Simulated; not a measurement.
# Al2CrN3: what a guessed cell relaxes into

Where does this trial cell of Al2CrN3 go when cell and atoms are let free?

Method: DFT PBE, scalar-relativistic, plane waves, PAW.

### Step 1. The system as given

Symmetry: P-3m1, No. 164, trigonal system. Conventional cell: a = 3.264 Å, b = 3.264 Å, c = 7.995 Å, α = 90.00°, β = 90.00°, γ = 120.00°. Al (site symmetry 3m) has 6 N at 2.31 Å as nearest neighbours. Cr (site symmetry -3m) is surrounded by 6 N at 2.31 Å. Around N (site symmetry -3m) lie 6 Al at 2.31 Å. N (site symmetry 3m) has 3 Al at 2.31 Å and 3 Cr at 2.31 Å as nearest neighbours.

Structure file:

```cif
data_structure
_symmetry_space_group_name_H-M 'P 1'
_symmetry_Int_Tables_number 1
_cell_length_a 3.2640
_cell_length_b 3.2640
_cell_length_c 7.9951
_cell_angle_alpha 90.000
_cell_angle_beta 90.000
_cell_angle_gamma 120.000
_cell_volume 73.76
loop_
_atom_site_label
_atom_site_type_symbol
_atom_site_fract_x
_atom_site_fract_y
_atom_site_fract_z
_atom_site_occupancy
Al1 Al 0.33333 0.66667 0.66667 1
Al2 Al 0.66667 0.33333 0.33333 1
Cr1 Cr 0.00000 0.00000 0.00000 1
N1 N 0.00000 0.00000 0.50000 1
N2 N 0.33333 0.66667 0.16667 1
N3 N 0.66667 0.33333 0.83333 1
```

The start is an ordering of an alloy on its end members' structure types: elements ordered on the sites of the CrN type, Cr/Al on Cr (P-3m1, No. 164).

### Step 2. Probe: one point on a coarse mesh

input.yaml reads:

```yaml
crystal:
  lattice:
    - [3.26398034, 0.0, 0.0]
    - [-1.63199017, 2.82668989, 0.0]
    - [0.0, 0.0, 7.99508637]
  atoms:
    - { symbol: Al, position: [0.33333333, 0.66666667, 0.66666667] }
    - { symbol: Al, position: [0.66666667, 0.33333333, 0.33333333] }
    - { symbol: Cr, position: [0.0, 0.0, 0.0], spin: 3.0 }
    - { symbol: "N", position: [0.0, 0.0, 0.5] }
    - { symbol: "N", position: [0.33333333, 0.66666667, 0.16666667] }
    - { symbol: "N", position: [0.66666667, 0.33333333, 0.83333333] }
basis:
  ecutwfc: 420
kpoints:
  mp_grid: { grid: [6, 6, 2] }
hamiltonian:
  xc: pbe
scf:
  occupations: { method: gaussian, width: 0.1 }
  lower_state_search: "off"
output:
  forces: true
  stress: true
  eigenvalues: true
  populations: true
magnetization:
  spin_polarized: true
```

Run with:

```
> dft run input.yaml --threads 1 --pin off --max-ram 2560MiB --backend cpu --events-out ev --progress --plain --runs-dir out
```

What it wrote, cut to the lines that bear on the results:

```text
[...]
SCF converged after 11 iterations
Magnetization: 3.0000 μB (19.0000 up, 16.0000 down)
Absolute magnetization: 3.3534 μB (∫|ρ↑−ρ↓|, with the PAW one-centre terms)
Spin contamination: 0.0733 ħ² per cell (⟨S²⟩ above its minimum at these occupations)
Per-site moments (μB) at R_I (Å): [(0.0035479911653734132, 0.952042823082882), (0.0035479911653734132, 0.952042823082882), (2.7490962845600673, 0.9520428421237387), (-0.006546894532474608, 0.9520428421237387), (-0.0726045361251938, 0.952042823082882), (-0.07260453612519341, 0.952042823082882)]
Free energy (F): -5606.338991 eV
[...]
E sigma→0 (E₀):  -5606.338991 eV
Fermi energy:    8.579806 eV
[...]
  atom   4  N     -0.00000000     0.00000000     0.00000000
  atom   5  N      0.00000000     0.00000000     0.40581986
  atom   6  N     -0.00000000    -0.00000000    -0.40581986
[...]
--- Stress (GPa, compression-positive) ---
      -41.348909      -0.000000      -0.000000
        0.000000     -41.348909       0.000000
        0.000000       0.000000     -41.684782
  P = ⅓ Tr σ = -41.4609 GPa (-414.609 kbar)
--- Band table (eV; the first three rows and the last of 28) ---
[... band rows left out ...]
[...]
--- Löwdin populations: 6 sites ---
  site symbol       q [e]    m [muB]
     0     Al      2.1079     0.0156
     1     Al      2.1079     0.0156
     2     Cr     12.9137     3.1176
     3      N      5.8727    -0.0112
     4      N      5.8826    -0.0819
     5      N      5.8826    -0.0819
  spilling = 0.006650 (of n_electrons = 35.000000)
```

Run time: 4.7 s. Hardware: 1 thread of Intel Xeon Platinum 8259CL at 2.50GHz (Skylake/Cascade Lake), shared host; peak memory 0.4 GiB.

By site:

```csv
atom,moment in the atom's sphere (μB),Löwdin electrons
Al1,0.00,2.11
Al2,0.00,2.11
Cr3,2.75,12.91
N4,-0.01,5.87
N5,-0.07,5.88
N6,-0.07,5.88
```

The Löwdin counts miss 0.23 of the 35 electrons, which the atomic orbitals do not span, so they are no charges.

From the probe: pressure -41.5 GPa, largest force 0.41 eV/Å, gap on this mesh 0.74 eV. A cheap, loose relaxation comes first.

### Step 3. Rough relaxation on the coarse mesh

Changes to input.yaml since step 2:

```diff
@@ -28 +28,6 @@
   spin_polarized: true
+relax:
+  adjacent_minimum: "off"
+  f_tol: 0.04
+  max_steps: 70
+  cell: { stress_tol: 0.4 }
```

Run with:

```
> dft run input.yaml --threads 1 --pin off --max-ram 2560MiB --backend cpu --events-out ev --progress --plain --runs-dir out
```

What it wrote:

```text
Warning: RAYON_NUM_THREADS=1 ignored (pool sized by the plan → 1); use --threads N
Engine: dft, x86_64-unknown-linux-gnu
Pseudopotentials: kind: paw
Pseudopotential: Al, paw, valence charge 3, recommended cutoff 420 eV (normal), Al.paw
Pseudopotential: Cr, paw, valence charge 14, recommended cutoff 420 eV (normal), Cr.paw
Pseudopotential: N, paw, valence charge 5, recommended cutoff 420 eV (normal), N.paw
Functional definition: PBE
  parameter kappa = 0.804
  parameter beta = 0.06672455060314922
  exchange = pbe_x(kappa = kappa, mu = beta*pi^2/3)
  correlation = pbe_c(beta = beta)
Crystal: 6 atoms, lattice volume = 73.765 Å³
Basis set: ecut = 420 eV, 1515 PW (Γ), exchange–correlation on 48×48×108 points (8 copies of the dense FFT grid, shifted against one another)
Bands: 25, of which v1, the nominal top of the filled ones, is band 18 counted from 1 (17 counted from 0)
Symmetry: 12 space group operations
Space group: P-3m1 (ITA 164), of the structure as read, at distance tolerance 4.2e-5 Å
Magnetic group: BNS 164.85 (UNI 1315), of the structure as read, at distance tolerance 4.2e-5 Å
k-points: 14 of 72
Non-local potential: Al, projectors of the file, l = 0: 2, l = 1: 2, l = 2: 1
Non-local potential: Cr, projectors of the file, l = 0: 3, l = 1: 2, l = 2: 3, l = 3: 1
Non-local potential: N, projectors of the file, l = 0: 2, l = 1: 2, l = 2: 1
PAW form: soft (Blöchl's): semilocal exchange-correlation on the pseudo side does not see the compensation charge
PAW one-centre angular grid: Al, 110 points (default); XC on 64 Gauss nodes
PAW one-centre angular grid: Cr, 590 points (default); XC on 64 Gauss nodes
PAW one-centre angular grid: N, 110 points (default); XC on 64 Gauss nodes
Initial density: superposition of atomic densities (chi_scale 0.1, normalization cell, long waves kept (reshape's long-wave potential 0.76 eV rms))
Starting moments: Σ|m| = 3 μB on 1 of 6 sites
Initial wavefunctions: pseudopotential atomic-orbital guess
Functional: x = pbe(κ = 0.804, μ = 0.2195149727645171), c = pbe(β = 0.06672455060314922)
SCF iter   1: F=—  HF=-5607.648685 eV  |F-HF|=—  |Δ(HF+E_count)|=         —  Δρ=4.36e-2 (↑4.32e-2 ↓4.36e-2)  dr2=7.07e0  dr2_m=4.71e-1  M=3.001 μB ∫|m|=3.341 μB  β_m=0.30  ethr=3.10e-3  ⟨swp⟩=5.5  Hψ=2779  notcnv=0
preconditioner: auto → Resta (q_TF=auto, 2.410 Å⁻¹)  ε∞=7.2  [insulator: Δε(μ)=0.348 eV  Ē_g=9.029 eV  σ=0.100 eV  W_gap=0.99  n_scr=24 (ndim 8)  ℏωp=22.5 eV  f_vac=0.000  D(μ)=0.04/eV (n_scr^D=0)  ε∞_Penn≈7.2]
spin=Collinear: Resta preconditioning applied to the charge; magnetization (m = ρ↑ − ρ↓) channel mixes plain (no charge-response kernel on spin).
SCF iter   2: F=—  HF=-5606.790002 eV  |F-HF|=—  |Δ(HF+E_count)|=   8.59e-1  Δρ=3.24e-2 (↑3.24e-2 ↓2.48e-2)  dr2=3.08e0  dr2_m=2.78e-1  M=3.000 μB ∫|m|=3.379 μB  β_m=0.30  ethr=3.10e-3  ⟨swp⟩=2.2  Hψ=1302  notcnv=0  defer=50
Mixer restart at iter 2: flushing history
spin-set hold released at iteration 2 (the charge has settled, or the pull on large starting moments outlasts its swing): the magnetisation degrees of freedom join the quasi-Newton model from the next iteration; the mixer history was flushed
SCF iter   3: F=—  HF=-5606.534053 eV  |F-HF|=—  |Δ(HF+E_count)|=   2.56e-1  Δρ=2.13e-2 (↑2.13e-2 ↓1.99e-2)  dr2=1.42e0  dr2_m=1.25e-1  M=3.000 μB ∫|m|=3.353 μB  β_m=0.61  ethr=3.10e-3  ⟨swp⟩=2.4  Hψ=903  notcnv=0  defer=50
SCF iter   4: F=—  HF=-5606.432648 eV  |F-HF|=—  |Δ(HF+E_count)|=   1.01e-1  Δρ=1.95e-2 (↑1.95e-2 ↓9.26e-3)  dr2=7.12e-1  dr2_m=2.49e-2  M=3.000 μB ∫|m|=3.414 μB  β_m=0.51  ethr=3.10e-3  ⟨swp⟩=2.4  Hψ=1333  notcnv=0  defer=54
SCF iter   5: F=—  HF=-5606.350363 eV  |F-HF|=—  |Δ(HF+E_count)|=   8.23e-2  Δρ=5.24e-3 (↑5.24e-3 ↓3.68e-3)  dr2=7.20e-2  dr2_m=8.39e-4  M=3.000 μB ∫|m|=3.339 μB  β_m=0.52  ethr=2.03e-3  ⟨swp⟩=2.1  Hψ=935  notcnv=0  defer=49
SCF iter   6: F=—  HF=-5606.340228 eV  |F-HF|=—  |Δ(HF+E_count)|=   1.01e-2  Δρ=1.54e-3 (↑1.54e-3 ↓1.06e-3)  dr2=6.71e-3  dr2_m=9.20e-5  M=3.000 μB ∫|m|=3.350 μB  β_m=0.69  ethr=2.06e-4  ⟨swp⟩=2.0  Hψ=908  notcnv=0  defer=49
SCF iter   7: F=—  HF=-5606.339111 eV  |F-HF|=—  |Δ(HF+E_count)|=   1.12e-3  Δρ=5.20e-4 (↑5.20e-4 ↓4.28e-4)  dr2=7.59e-4  dr2_m=5.02e-6  M=3.000 μB ∫|m|=3.354 μB  β_m=0.85  ethr=1.92e-5  ⟨swp⟩=2.4  Hψ=915  notcnv=0  defer=49
SCF iter   8: F=—  HF=-5606.339014 eV  |F-HF|=—  |Δ(HF+E_count)|=   9.63e-5  Δρ=7.19e-5 (↑7.19e-5 ↓6.83e-5)  dr2=3.67e-5  dr2_m=2.42e-7  M=3.000 μB ∫|m|=3.353 μB  β_m=0.87  ethr=2.17e-6  ⟨swp⟩=2.4  Hψ=981  notcnv=0  defer=49
SCF iter   9: F=—  HF=-5606.338993 eV  |F-HF|=—  |Δ(HF+E_count)|=   2.17e-5  Δρ=5.10e-5 (↑5.10e-5 ↓3.93e-5)  dr2=6.40e-6  dr2_m=5.53e-8  M=3.000 μB ∫|m|=3.353 μB  β_m=0.80  ethr=1.05e-7  ⟨swp⟩=2.3  Hψ=935  notcnv=0  defer=49
SCF iter  10: F=—  HF=-5606.338992 eV  |F-HF|=—  |Δ(HF+E_count)|=   1.09e-6  Δρ=2.06e-5 (↑2.06e-5 ↓1.74e-5)  dr2=1.42e-6  dr2_m=1.38e-8  M=3.000 μB ∫|m|=3.353 μB  β_m=0.77  ethr=1.83e-8  ⟨swp⟩=2.0  Hψ=986  notcnv=0  defer=49
SCF iter  11: F=-5606.338991 eV  HF=-5606.338991 eV  |F-HF|=3.98e-8  |Δ(HF+E_count)|=   2.66e-7  Δρ=4.37e-6 (↑4.37e-6 ↓2.42e-6)  dr2=5.42e-8  dr2_m=1.88e-9  M=3.000 μB ∫|m|=3.353 μB  ethr=2.86e-10  ⟨swp⟩=8.5  Hψ=3289  notcnv=0
SCF 1 converged in 11 iterations: F = -5606.338991 eV  dr2 = 5.42e-8
relax step   1: F+E_penalty+E_count = -5606.33899125 eV  Δ(F+E_penalty+E_count) = +0.000e0 eV  max|allowed force component| = 4.058e-1 eV/Å  Δτ_max = 0.0000 Å  P = -41.461 GPa  Ω = 73.765 Å³  (11 SCF iters, dr2 threshold 1.00e-7 eV, accepted)
[... from here on, the SCF cycles and remarks between the steps are left out ...]
relax step   2: F+E_penalty+E_count = -5608.78922849 eV  Δ(F+E_penalty+E_count) = -2.450e0 eV  max|allowed force component| = 3.920e-1 eV/Å  Δτ_max = 0.0161 Å  P = -32.042 GPa  Ω = 63.516 Å³  energy of the carried Pulay correction = +2.596e-2 eV  (11 SCF iters, dr2 threshold 6.00e-7 eV, accepted)
relax step   3: F+E_penalty+E_count = -5610.09334747 eV  Δ(F+E_penalty+E_count) = -1.304e0 eV  max|allowed force component| = 1.614e-1 eV/Å  Δτ_max = 0.0291 Å  P = -8.443 GPa  Ω = 54.316 Å³  energy of the carried Pulay correction = +5.281e-2 eV  (10 SCF iters, dr2 threshold 6.00e-7 eV, accepted)
relax step   4: F+E_penalty+E_count = -5610.15272956 eV  Δ(F+E_penalty+E_count) = -5.938e-2 eV  max|allowed force component| = 9.016e-2 eV/Å  Δτ_max = 0.0195 Å  P = +3.200 GPa  Ω = 51.635 Å³  energy of the carried Pulay correction = +6.138e-2 eV  (8 SCF iters, dr2 threshold 6.00e-7 eV, accepted)
relax step   5: F+E_penalty+E_count = -5610.15783236 eV  Δ(F+E_penalty+E_count) = -5.103e-3 eV  max|allowed force component| = 4.859e-2 eV/Å  Δτ_max = 0.0072 Å  P = -0.039 GPa  Ω = 52.297 Å³  energy of the carried Pulay correction = +5.923e-2 eV  (7 SCF iters, dr2 threshold 6.00e-7 eV, accepted)
relax step   6: F+E_penalty+E_count = -5610.15793253 eV  Δ(F+E_penalty+E_count) = -1.002e-4 eV  max|allowed force component| = 9.898e-3 eV/Å  Δτ_max = 0.0021 Å  P = -0.009 GPa  Ω = 52.289 Å³  energy of the carried Pulay correction = +5.926e-2 eV  (5 SCF iters, dr2 threshold 1.48e-7 eV, accepted)
relax step   7: F+E_penalty+E_count = -5610.14176227 eV  Δ(F+E_penalty+E_count) = +1.617e-2 eV  max|allowed force component| = 9.376e-3 eV/Å  Δτ_max = 0.0000 Å  P = -0.507 GPa  Ω = 52.289 Å³  stress off target by 5.74e-1 GPa  SCF on the basis re-selected at this cell (its energy is not comparable with the rows above)  (7 SCF iters)
relax step   8: F+E_penalty+E_count = -5610.14230024 eV  Δ(F+E_penalty+E_count) = -5.380e-4 eV  max|allowed force component| = 5.865e-3 eV/Å  Δτ_max = 0.0003 Å  P = +0.032 GPa  Ω = 52.180 Å³  energy of the carried Pulay correction = +3.713e-4 eV  (6 SCF iters, dr2 threshold 6.00e-7 eV, accepted)
relax step   9: F+E_penalty+E_count = -5610.14169386 eV  Δ(F+E_penalty+E_count) = +6.064e-4 eV  max|allowed force component| = 5.857e-3 eV/Å  Δτ_max = 0.0000 Å  P = +0.022 GPa  Ω = 52.180 Å³  stress off target by 5.18e-2 GPa  SCF on the basis re-selected at this cell (its energy is not comparable with the rows above)  (4 SCF iters)
basis re-selected at this cell: Δ(F+E_penalty+E_count) = +6.064e-4 eV, ΔP = -0.010 GPa vs the last step (what re-selecting the basis moved, of the pressure what is left beyond the Pulay correction that the steps carried, after the strain that the cell walked since its last selection, with what the two solves' SCF thresholds leave and, on support functions, any second-order correction that the steps lacked; it is no measure of the basis error at this ecutwfc). This SCF's stress stands 5.18e-2 GPa from its target on what of the cell is left free (relax.cell.stress_tol is 4.00e-1 GPa) and its largest allowed force component is 5.86e-3 eV/Å (relax.f_tol is 4.00e-2 eV/Å): within both
SCF converged after 4 iterations
Magnetization: 2.9170 μB (18.9585 up, 16.0415 down)
Absolute magnetization: 2.9618 μB (∫|ρ↑−ρ↓|, with the PAW one-centre terms)
Spin contamination: 0.0239 ħ² per cell (⟨S²⟩ above its minimum at these occupations)
Per-site moments (μB) at R_I (Å): [(0.0037726034315355536, 0.8386857735662125), (0.0037726034315355584, 0.8386857735662129), (2.3606152743664714, 0.8607816599090311), (0.00833546139399945, 0.8456798157656891), (0.028029294142055215, 0.8386857735662129), (0.02802929414205538, 0.8386857735662125)]
Free energy (F): -5610.141694 eV
Harris-Foulkes:  -5610.141694 eV  (|F-HF|=1.94e-9)
Internal energy: -5610.137897 eV  (E = F + TS)
E sigma→0 (E₀):  -5610.139796 eV
Entropy (-TS):   -0.003796 eV (-0.633 meV/atom)
Fermi energy:    13.722475 eV
--- Per-component energies (eV) ---
  E_band       = -105.702566
  E_kinetic    = 795.753102
  E_local      = -2799.180435  (includes V_loc(G=0)·N_el)
  E_nonlocal   = 234.984355
  E_hartree    = 1220.293351
  E_xc         = -404.879706
  E_vxc        = -472.736489  (∫ρ·V_xc dr)
  E_paw        = -2512.959306  (= ΣΔE_a)
  E_vpaw       = -305.108383  (= ΣTr[D̂ρ^β])
  E_aug_tail   = 0.000583  (compensation charges beyond the density's cutoff)
  E_ewald      = -2144.149841
  E_smearing   = -0.003796  (= −TS)
  E_closure    = 0.000000  (closes the sum)
  Σ components = -5610.141694   (vs F -5610.141694, Δ=0.00e0)
--- Forces (eV/Å), atoms counted from 1 ---
  atom   1  Al    -0.00000000    -0.00000000     0.00213378
  atom   2  Al     0.00000000     0.00000000    -0.00213378
  atom   3  Cr    -0.00000000     0.00000000    -0.00000000
  atom   4  N     -0.00000000    -0.00000000     0.00000000
  atom   5  N     -0.00000000    -0.00000000     0.00585734
  atom   6  N     -0.00000000     0.00000000    -0.00585734
  max |Σ_I F_I| component: 9.71e-17 eV/Å
--- Stress (GPa, compression-positive) ---
        0.006349       0.000000       0.000000
        0.000000       0.006349       0.000000
        0.000000       0.000000       0.051833
  P = ⅓ Tr σ = 0.0215 GPa (0.215 kbar)
--- Band table (eV; the first three rows and the last of 28) ---
  k-point 0 ↑: bands = ["-59.3411", "-30.7595", "-30.5894", "-30.5894", "-4.5313", "-2.6207", "-2.3155", "6.4992", "6.5996", "9.4839", "9.4839", "11.4991", "11.4991", "12.2159", "12.2159", "12.3368", "12.3368", "12.4205", "12.4993", "15.6439", "15.6439", "18.0369", "19.0684", "19.4359", "23.9479"]
  k-point 1 ↑: bands = ["-59.3411", "-30.7595", "-30.5894", "-30.5894", "-4.2475", "-3.5949", "-1.4447", "4.8066", "9.4664", "9.4664", "9.6553", "10.1001", "11.7294", "11.7294", "12.0279", "12.0279", "12.2754", "12.2754", "12.9954", "15.6982", "15.6982", "18.4277", "19.2282", "19.5791", "23.3485"]
  k-point 2 ↑: bands = ["-59.3347", "-30.7502", "-30.6419", "-30.6016", "-4.0576", "-2.3303", "-1.9562", "6.4132", "6.9710", "9.0680", "9.5587", "9.6149", "10.2049", "10.7972", "11.5231", "11.8045", "12.3153", "13.1020", "13.1036", "15.4132", "15.5729", "19.3306", "20.2885", "20.9079", "22.3789"]
  k-point 13 ↓: bands = ["-56.4902", "-28.0043", "-27.9512", "-27.9512", "-0.9756", "-0.9283", "-0.9283", "6.1010", "6.1010", "6.6559", "7.5955", "7.5955", "8.7282", "9.6440", "9.6440", "10.5043", "15.9458", "15.9458", "15.9533", "16.7019", "16.7019", "21.2768", "21.2768", "21.7336", "22.9326"]
--- Relaxed structure (7 steps of the walk, 7 accepted, 2 SCFs on fresh bases) ---
  F+E_penalty+E_count = -5610.14169386 eV   max|allowed force component| = 5.857e-3 eV/Å   (the final SCF, on the basis selected at the relaxed cell)
  cell:  # Å, volume = 52.1798 Å³
    - [2.9076720285961963, 0.0, 0.0]
    - [-1.4538360142980982, 2.5181178426377384, 1.1250050141898783e-33]
    - [0.0, 3.18199470127211e-33, 7.126577025888414]
  atoms:
    - { symbol: Al, position: [0.3333333333333333, 0.6666666666666666, 0.6651284271330297] }
    - { symbol: Al, position: [0.6666666666666665, 0.3333333333333333, 0.3348715728669704] }
    - { symbol: Cr, position: [2.783150600811169e-32, 1.910584026101829e-33, -7.232456685254491e-20] }
    - { symbol: N, position: [7.67771080099996e-33, 1.9332952775265163e-33, 0.5] }
    - { symbol: N, position: [0.3333333333333333, 0.6666666666666666, 0.17392371595755773] }
    - { symbol: N, position: [0.6666666666666665, 0.3333333333333333, 0.8260762840424422] }
--- Löwdin populations: 6 sites ---
  site symbol       q [e]    m [muB]
     0     Al      1.9717     0.0134
     1     Al      1.9717     0.0134
     2     Cr     12.9994     2.7837
     3      N      5.9982     0.0069
     4      N      5.9104     0.0422
     5      N      5.9104     0.0422
  spilling = 0.006804 (of n_electrons = 35.000000)
```

It took 34 s on 1 thread of Intel Xeon Platinum 8259CL at 2.50GHz (Skylake/Cascade Lake), shared host; peak memory 0.42 GiB.

Relaxation path:

| step | energy from step 1 (eV/cell) | largest force component (eV/Å) | pressure (GPa) | volume (Å³) |
| --- | --- | --- | --- | --- |
| 1 | 0.0000 | 0.4058 | -41.46 | 73.76 |
| 2 | -2.4502 | 0.3920 | -32.04 | 63.52 |
| 3 | -3.7544 | 0.1614 | -8.44 | 54.32 |
| 4 | -3.8137 | 0.0902 | 3.20 | 51.63 |
| 5 | -3.8188 | 0.0486 | -0.04 | 52.30 |
| 6 | -3.8189 | 0.0099 | -0.01 | 52.29 |
| 7 | -3.8028 | 0.0094 | -0.51 | 52.29 |
| 8 | -3.8033 | 0.0059 | 0.03 | 52.18 |
| 9 | -3.8027 | 0.0059 | 0.02 | 52.18 |

Step 1 is the start. Steps 7, 9 each repeat the geometry before them on a plane-wave basis chosen anew, so the energy can jump there without any move.

|  | before | after | change |
| --- | --- | --- | --- |
| a (Å) | 3.264 | 2.908 | -10.9 % |
| b (Å) | 3.264 | 2.908 | -10.9 % |
| c (Å) | 7.995 | 7.127 | -10.9 % |
| volume (Å³/atom) | 12.29 | 8.70 | -29.3 % |
| shortest distance (Å) | 2.308 | 2.033 | -11.9 % |
| space group (0.01 Å) | P-3m1 | P-3m1 | same |

The run keeps the 12 symmetry operations of the start, so it could not have lowered the symmetry.

Site by site:

```
atom  moment in the atom's sphere (μB)  Löwdin electrons
 Al1                              0.00              1.97
 Al2                              0.00              1.97
 Cr3                              2.36             13.00
  N4                              0.01              6.00
  N5                              0.03              5.91
  N6                              0.03              5.91
```

The Löwdin counts miss 0.24 of the 35 electrons, which the atomic orbitals do not span, so they are no charges.

[end of part 1 of 3]
